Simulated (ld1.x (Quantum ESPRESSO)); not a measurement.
# A PAW potential for cadmium, from input to tests, part 2 of 2

Aim: build the potential from the settings below, then test how well it stands in for the atom: other configurations, scattering, ghost states and the plane-wave cutoff that it needs.

ld1.x (Quantum ESPRESSO) 7.5; PBE, scalar-relativistic. Step numbers count through all parts.

## 3. Transferability test

Cd.test.in reads:

```
 &input
   title='Cd', zed=48., rel=1, dft='PBE', iswitch=2,
   config='[Kr] 4d10 5s1 5p0'
 /
 &test
   file_pseudo='Cd.UPF', nconf=8,
   configts(1)='4s2 4p6 4d10 5s1 5p0',
   configts(2)='4s2 4p6 4d10 5s2 5p0',
   configts(3)='4s2 4p6 4d10 5s0 5p0',
   configts(4)='4s2 4p6 4d9 5s0 5p0',
   configts(5)='4s2 4p6 4d10 5s0 5p2',
   configts(6)='4s2 4p6 4d9 5s2 5p1',
   configts(7)='4s2 4p6 4d9 5s2 5p0',
   configts(8)='4s2 4p6 4d10 5s1 5p1'
 /
```

The run is started by

```sh
$ ld1.x < Cd.test.in > Cd.test.out
```

Cd.test.out, the pseudopotential blocks, each with the warnings that came before it:

```text
     ---------------------- Testing the pseudopotential ----------------------

     Cd
     scalar relativistic calculation

     atomic number is 48.00   valence charge is 20.00
     dft =SLA  PW   PBX  PBC   lsd =0 sic =0 latt =0  beta=0.20 tr2=1.0E-14
     mesh =1239 r(mesh) =  99.86297 xmin = -7.00 dx = 0.01250

     n l     nl             e AE (Ry)        e PS (Ry)    De AE-PS (Ry)
     1 0     4S   1( 2.00)       -8.43427       -8.43423       -0.00004
     2 1     4P   1( 6.00)       -5.57265       -5.57261       -0.00004
     3 2     4D   1(10.00)       -1.50745       -1.50744       -0.00002
     2 0     5S   1( 1.00)       -0.95974       -0.95973       -0.00001
     3 1     5P   1( 0.00)       -0.54202       -0.54201       -0.00001

     eps = 4.5E-16  iter =  6

     Etot =  -11188.632128 Ry,   -5594.316064 Ha, -152229.095197 eV
     Etotps =  -605.428369 Ry,    -302.714184 Ha,   -8237.272593 eV

     Ekin =     443.871526 Ry,     221.935763 Ha,    6039.179764 eV
     Encl =   -1019.766277 Ry,    -509.883139 Ha,  -13874.627024 eV
     Ehrt =     278.654327 Ry,     139.327163 Ha,    3791.285256 eV
     Ecxc =    -308.187944 Ry,    -154.093972 Ha,   -4193.110589 eV

     ---------------------- End of pseudopotential test ----------------------

     ---------------------- Testing the pseudopotential ----------------------

     Cd
     scalar relativistic calculation

     atomic number is 48.00   valence charge is 20.00
     dft =SLA  PW   PBX  PBC   lsd =0 sic =0 latt =0  beta=0.20 tr2=1.0E-14
     mesh =1239 r(mesh) =  99.86297 xmin = -7.00 dx = 0.01250

     n l     nl             e AE (Ry)        e PS (Ry)    De AE-PS (Ry)
     1 0     4S   1( 2.00)       -7.78479       -7.78483        0.00004
     2 1     4P   1( 6.00)       -4.92199       -4.92193       -0.00006
     3 2     4D   1(10.00)       -0.86235       -0.86235       -0.00000
     2 0     5S   1( 2.00)       -0.41595       -0.41595       -0.00000
     3 1     5P   1( 0.00)       -0.08698       -0.08700        0.00001

     eps = 6.6E-15  iter = 13

     Etot =  -11189.313619 Ry,   -5594.656809 Ha, -152238.367353 eV
     Etotps =  -606.109982 Ry,    -303.054991 Ha,   -8246.546415 eV
     dEtot_ae =      -0.681491 Ry
     dEtot_ps =      -0.681613 Ry,   Delta E=       0.000122 Ry

     Ekin =     444.532603 Ry,     222.266301 Ha,    6048.174179 eV
     Encl =   -1033.285629 Ry,    -516.642815 Ha,  -14058.567181 eV
     Ehrt =     291.245959 Ry,     145.622979 Ha,    3962.603141 eV
     Ecxc =    -308.602915 Ry,    -154.301457 Ha,   -4198.756554 eV

     ---------------------- End of pseudopotential test ----------------------

     ---------------------- Testing the pseudopotential ----------------------

     Cd
     scalar relativistic calculation

     atomic number is 48.00   valence charge is 20.00
     dft =SLA  PW   PBX  PBC   lsd =0 sic =0 latt =0  beta=0.20 tr2=1.0E-14
     mesh =1239 r(mesh) =  99.86297 xmin = -7.00 dx = 0.01250

     n l     nl             e AE (Ry)        e PS (Ry)    De AE-PS (Ry)
     1 0     4S   1( 2.00)       -9.17447       -9.17433       -0.00014
     2 1     4P   1( 6.00)       -6.31349       -6.31345       -0.00004
     3 2     4D   1(10.00)       -2.23756       -2.23747       -0.00008
     2 0     5S   1( 0.00)       -1.56658       -1.56653       -0.00005
     3 1     5P   1( 0.00)       -1.07267       -1.07272        0.00005

     eps = 2.7E-15  iter = 11

     Etot =  -11187.373385 Ry,   -5593.686692 Ha, -152211.969123 eV
     Etotps =  -604.169436 Ry,    -302.084718 Ha,   -8220.143939 eV
     dEtot_ae =       1.258743 Ry
     dEtot_ps =       1.258933 Ry,   Delta E=      -0.000190 Ry

     Ekin =     442.590975 Ry,     221.295487 Ha,    6021.756983 eV
     Encl =   -1004.025528 Ry,    -502.012764 Ha,  -13660.463224 eV
     Ehrt =     264.996109 Ry,     132.498055 Ha,    3605.455744 eV
     Ecxc =    -307.730992 Ry,    -153.865496 Ha,   -4186.893442 eV

     ---------------------- End of pseudopotential test ----------------------

     Warning: n=2, l=1 expected 0 nodes, found 1
     ---------------------- Testing the pseudopotential ----------------------

     Cd
     scalar relativistic calculation

     atomic number is 48.00   valence charge is 20.00
     dft =SLA  PW   PBX  PBC   lsd =0 sic =0 latt =0  beta=0.20 tr2=1.0E-14
     mesh =1239 r(mesh) =  99.86297 xmin = -7.00 dx = 0.01250

     n l     nl             e AE (Ry)        e PS (Ry)    De AE-PS (Ry)
     1 0     4S   1( 2.00)      -10.39555      -10.39634        0.00079
     2 1     4P   1( 6.00)       -7.51668       -7.51767        0.00099
     3 2     4D   1( 9.00)       -3.36791       -3.36822        0.00031
     2 0     5S   1( 0.00)       -2.37125       -2.37116       -0.00009
     3 1     5P   1( 0.00)       -1.77919       -1.78049        0.00130

     eps = 9.1E-15  iter = 11

     Etot =  -11184.579779 Ry,   -5592.289889 Ha, -152173.960183 eV
     Etotps =  -601.375404 Ry,    -300.687702 Ha,   -8182.129196 eV
     dEtot_ae =       4.052349 Ry
     dEtot_ps =       4.052965 Ry,   Delta E=      -0.000616 Ry

     Ekin =     439.475921 Ry,     219.737961 Ha,    5979.374518 eV
     Encl =    -978.568688 Ry,    -489.284344 Ha,  -13314.105266 eV
     Ehrt =     244.219371 Ry,     122.109686 Ha,    3322.773822 eV
     Ecxc =    -306.502009 Ry,    -153.251004 Ha,   -4170.172270 eV

     ---------------------- End of pseudopotential test ----------------------

     ---------------------- Testing the pseudopotential ----------------------

     Cd
     scalar relativistic calculation

     atomic number is 48.00   valence charge is 20.00
     dft =SLA  PW   PBX  PBC   lsd =0 sic =0 latt =0  beta=0.20 tr2=1.0E-14
     mesh =1239 r(mesh) =  99.86297 xmin = -7.00 dx = 0.01250

     n l     nl             e AE (Ry)        e PS (Ry)    De AE-PS (Ry)
     1 0     4S   1( 2.00)       -8.05360       -8.05360        0.00000
     2 1     4P   1( 6.00)       -5.19170       -5.19180        0.00011
     3 2     4D   1(10.00)       -1.12300       -1.12302        0.00002
     2 0     5S   1( 0.00)       -0.58278       -0.58278       -0.00000
     3 1     5P   1( 2.00)       -0.20444       -0.20445        0.00001

     eps = 5.0E-15  iter = 12

     Etot =  -11188.602876 Ry,   -5594.301438 Ha, -152228.697212 eV
     Etotps =  -605.399155 Ry,    -302.699577 Ha,   -8236.875117 eV
     dEtot_ae =       0.029251 Ry
     dEtot_ps =       0.029214 Ry,   Delta E=       0.000037 Ry

     Ekin =     443.803320 Ry,     221.901660 Ha,    6038.251780 eV
     Encl =   -1026.962677 Ry,    -513.481338 Ha,  -13972.539030 eV
     Ehrt =     286.112639 Ry,     143.056319 Ha,    3892.760765 eV
     Ecxc =    -308.352437 Ry,    -154.176219 Ha,   -4195.348632 eV

     ---------------------- End of pseudopotential test ----------------------

     ---------------------- Testing the pseudopotential ----------------------

     Cd
     scalar relativistic calculation

     atomic number is 48.00   valence charge is 20.00
     dft =SLA  PW   PBX  PBC   lsd =0 sic =0 latt =0  beta=0.20 tr2=1.0E-14
     mesh =1239 r(mesh) =  99.86297 xmin = -7.00 dx = 0.01250

     n l     nl             e AE (Ry)        e PS (Ry)    De AE-PS (Ry)
     1 0     4S   1( 2.00)       -8.26695       -8.26744        0.00049
     2 1     4P   1( 6.00)       -5.38927       -5.38951        0.00024
     3 2     4D   1( 9.00)       -1.26867       -1.26876        0.00009
     2 0     5S   1( 2.00)       -0.58792       -0.58785       -0.00007
     3 1     5P   1( 1.00)       -0.18563       -0.18560       -0.00003

     eps = 2.0E-17  iter = 16

     Etot =  -11188.384156 Ry,   -5594.192078 Ha, -152225.721371 eV
     Etotps =  -605.180371 Ry,    -302.590186 Ha,   -8233.898413 eV
     dEtot_ae =       0.247972 Ry
     dEtot_ps =       0.247998 Ry,   Delta E=      -0.000026 Ry

     Ekin =     443.470448 Ry,     221.735224 Ha,    6033.722819 eV
     Encl =   -1023.743008 Ry,    -511.871504 Ha,  -13928.733198 eV
     Ehrt =     283.003224 Ry,     141.501612 Ha,    3850.455022 eV
     Ecxc =    -307.911035 Ry,    -153.955518 Ha,   -4189.343056 eV

     ---------------------- End of pseudopotential test ----------------------

     ---------------------- Testing the pseudopotential ----------------------

     Cd
     scalar relativistic calculation

     atomic number is 48.00   valence charge is 20.00
     dft =SLA  PW   PBX  PBC   lsd =0 sic =0 latt =0  beta=0.20 tr2=1.0E-14
     mesh =1239 r(mesh) =  99.86297 xmin = -7.00 dx = 0.01250

     n l     nl             e AE (Ry)        e PS (Ry)    De AE-PS (Ry)
     1 0     4S   1( 2.00)       -8.80570       -8.80637        0.00067
     2 1     4P   1( 6.00)       -5.92836       -5.92866        0.00030
     3 2     4D   1( 9.00)       -1.80616       -1.80639        0.00023
     2 0     5S   1( 2.00)       -1.07221       -1.07221       -0.00000
     3 1     5P   1( 0.00)       -0.61331       -0.61338        0.00007

     eps = 9.2E-15  iter = 16

     Etot =  -11187.992505 Ry,   -5593.996252 Ha, -152220.392685 eV
     Etotps =  -604.788632 Ry,    -302.394316 Ha,   -8228.568525 eV
     dEtot_ae =       0.639623 Ry
     dEtot_ps =       0.639737 Ry,   Delta E=      -0.000114 Ry

     Ekin =     443.104997 Ry,     221.552498 Ha,    6028.750609 eV
     Encl =   -1012.891594 Ry,    -506.445797 Ha,  -13781.092199 eV
     Ehrt =     272.574894 Ry,     136.287447 Ha,    3708.570356 eV
     Ecxc =    -307.576928 Ry,    -153.788464 Ha,   -4184.797291 eV

     ---------------------- End of pseudopotential test ----------------------

     ---------------------- Testing the pseudopotential ----------------------

     Cd
     scalar relativistic calculation

     atomic number is 48.00   valence charge is 20.00
     dft =SLA  PW   PBX  PBC   lsd =0 sic =0 latt =0  beta=0.20 tr2=1.0E-14
     mesh =1239 r(mesh) =  99.86297 xmin = -7.00 dx = 0.01250

     n l     nl             e AE (Ry)        e PS (Ry)    De AE-PS (Ry)
     1 0     4S   1( 2.00)       -7.93034       -7.93040        0.00006
     2 1     4P   1( 6.00)       -5.06808       -5.06817        0.00009
     3 2     4D   1(10.00)       -1.00419       -1.00425        0.00005
     2 0     5S   1( 1.00)       -0.50918       -0.50919        0.00001
     3 1     5P   1( 1.00)       -0.15257       -0.15258        0.00001

     eps = 5.0E-15  iter = 10

     Etot =  -11188.970706 Ry,   -5594.485353 Ha, -152233.701793 eV
     Etotps =  -605.767027 Ry,    -302.883514 Ha,   -8241.880274 eV
     dEtot_ae =      -0.338579 Ry
     dEtot_ps =      -0.338658 Ry,   Delta E=       0.000080 Ry

     Ekin =     444.182276 Ry,     222.091138 Ha,    6043.407741 eV
     Encl =   -1029.925452 Ry,    -514.962726 Ha,  -14012.849645 eV
     Ehrt =     288.438604 Ry,     144.219302 Ha,    3924.407136 eV
     Ecxc =    -308.462455 Ry,    -154.231228 Ha,   -4196.845507 eV

     ---------------------- End of pseudopotential test ----------------------
```

The tests as a table, with energies relative to 4s2 4p6 4d10 5s1 5p0. A star marks tests that logged a warning.

```csv
valence configuration,charge,ΔE all-electron (eV),error AE − PS (meV)
4s2 4p6 4d10 5s2 5p0,0,-9.272,+1.7
4s2 4p6 4d10 5s0 5p0,+2,17.126,-2.6
4s2 4p6 4d9 5s0 5p0 *,+3,55.135,-8.4
4s2 4p6 4d10 5s0 5p2,0,0.398,+0.5
4s2 4p6 4d9 5s2 5p1,0,3.374,-0.4
4s2 4p6 4d9 5s2 5p0,+1,8.703,-1.6
4s2 4p6 4d10 5s1 5p1,0,-4.607,+1.1
```

## 4. Logarithmic derivatives

Taken from the files of the generation run. The phase is arctan(r·u′/u) with u = r·R, unwrapped, with energies in Ry. A pole is an energy at which the radial function vanishes at the test radius. The pseudo phase is shifted by a multiple of π to meet the all-electron one at the reference energy. Levels narrower than the energy grid can be missing from the poles. The last column is the largest difference on the grid between −1 and +1 Ry.

| channel | radius (bohr) | reference (Ry) | poles AE | poles PS | window around the reference with phases within 0.05 rad (Ry) | largest difference near zero (rad) |
| --- | --- | --- | --- | --- | --- | --- |
| s | 2.14 | -0.96 | -8.39, 3.25 | -8.39, 3.27 | the whole range | 0.000 |
| p | 2.14 | -0.54 | -5.47, 4.98 | -5.47, 4.12 | below 4.2 | 0.026 |
| d | 2.14 | -1.51 | -1.04 | -1.04 | the whole range | 0.000 |

Phases (rad) along the scan:

| E (Ry) | p AE | p PS | s AE | s PS |
| --- | --- | --- | --- | --- |
| -10.00 | 1.407 | 1.406 | 1.398 | 1.398 |
| -9.52 | 1.402 | 1.401 | 1.389 | 1.389 |
| -9.04 | 1.395 | 1.395 | 1.371 | 1.371 |
| -8.56 | 1.388 | 1.387 | 1.228 | 1.228 |
| -8.08 | 1.380 | 1.379 | -1.721 | -1.721 |
| -7.60 | 1.370 | 1.368 | -1.749 | -1.749 |
| -7.12 | 1.356 | 1.354 | -1.764 | -1.764 |
| -6.64 | 1.334 | 1.332 | -1.776 | -1.776 |
| -6.16 | 1.283 | 1.282 | -1.790 | -1.789 |
| -5.68 | 0.154 | 0.146 | -1.804 | -1.804 |
| -5.20 | -1.702 | -1.703 | -1.821 | -1.821 |
| -4.72 | -1.762 | -1.763 | -1.841 | -1.841 |
| -4.24 | -1.792 | -1.793 | -1.865 | -1.865 |
| -3.76 | -1.818 | -1.819 | -1.897 | -1.897 |
| -3.28 | -1.845 | -1.847 | -1.938 | -1.938 |
| -2.80 | -1.877 | -1.878 | -1.997 | -1.996 |
| -2.32 | -1.917 | -1.918 | -2.084 | -2.084 |
| -1.84 | -1.970 | -1.971 | -2.230 | -2.230 |
| -1.36 | -2.045 | -2.046 | -2.502 | -2.502 |
| -0.88 | -2.163 | -2.163 | -3.031 | -3.031 |
| -0.40 | -2.365 | -2.366 | -3.712 | -3.712 |
| 0.08 | -2.748 | -2.752 | -4.144 | -4.144 |
| 0.56 | -3.370 | -3.390 | -4.364 | -4.363 |
| 1.04 | -3.923 | -3.951 | -4.487 | -4.487 |
| 1.52 | -4.229 | -4.259 | -4.565 | -4.565 |
| 2.00 | -4.396 | -4.425 | -4.620 | -4.620 |
| 2.48 | -4.496 | -4.528 | -4.661 | -4.661 |
| 2.96 | -4.564 | -4.598 | -4.695 | -4.694 |
| 3.44 | -4.613 | -4.651 | -4.723 | -4.722 |
| 3.92 | -4.650 | -4.696 | -4.748 | -4.747 |
| 4.40 | -4.681 | -4.736 | -4.772 | -4.770 |
| 4.88 | -4.707 | -4.775 | -4.795 | -4.793 |

## 5. Plane-wave convergence, by spherical Bessel functions

A separate test, outside the generator: the pseudo-atom's Hamiltonian at the reference potential is diagonalised in spherical Bessel functions j_l(qr) that vanish at 20 bohr, with q² up to the cutoff.

All-electron valence levels (Ry): 4s -8.4343, 5s -0.9597, 4p -5.5727, 5p -0.5420, 4d -1.5074. The lowest levels of each channel (Ry) by cutoff; the last column sums, over occupied levels, occupation times the distance from the level at 400 Ry. A positive value at high cutoff is not a bound level.

```
cutoff (Ry)     s #1     s #2     p #1     p #2     d #1     f #1  Σ f·Δε (mRy)
          8  -7.9181  -0.8000  -3.4197  -0.4895  -0.4756  -0.0529       24428.3
         18  -8.4153  -0.9108  -5.5649  -0.5419  -1.2379  -0.0529        2829.2
         30  -8.4335  -0.9462  -5.5722  -0.5420  -1.4674  -0.0529         418.7
         50  -8.4342  -0.9595  -5.5726  -0.5420  -1.5067  -0.0529           8.6
         70  -8.4342  -0.9597  -5.5726  -0.5420  -1.5072  -0.0529           2.6
         90  -8.4343  -0.9597  -5.5727  -0.5420  -1.5074  -0.0529           1.0
        110  -8.4343  -0.9597  -5.5727  -0.5420  -1.5074  -0.0529           0.5
        400  -8.4343  -0.9598  -5.5727  -0.5420  -1.5075  -0.0529           0.0
```

The sum stays within 10 mRy from 50 Ry and within 1 mRy from 90 Ry. The sum leaves out empty levels, which can need more. Ghost test: no level below the all-electron spectrum of its channel (s, p, d, f tested).

## 6. Results

What follows sums up all 2 parts.

| quantity | value |
| --- | --- |
| cutoffs for 10 and 1 mRy, occupied levels | 50 Ry and 90 Ry |
| bound ghosts | none found |
| largest test error (AE − PS) | -8.4 meV, for 4s2 4p6 4d9 5s0 5p0 (this test logged a warning) |
| largest phase difference near zero energy, channels read | 0.026 rad |
| lowest eigenvalue of the overlap (Bessel basis) | 0.037 (s) |

In words: By total energies transferability is good: the largest error is 8.4 meV on 55.1 eV, for 4s2 4p6 4d9 5s0 5p0. It counts as of middling hardness, with 50 Ry needed at the looser tolerance. It is free of bound ghosts as far as tested. Near zero energy the phases of the channels with partial waves agree within 0.026 rad. These are tests on the free atom; a crystal test is still owed.

Timing: the run behind this took 2.7 s (wall time) on one thread of Arm Neoverse N1. The machine was shared with other jobs, which can slow a run.
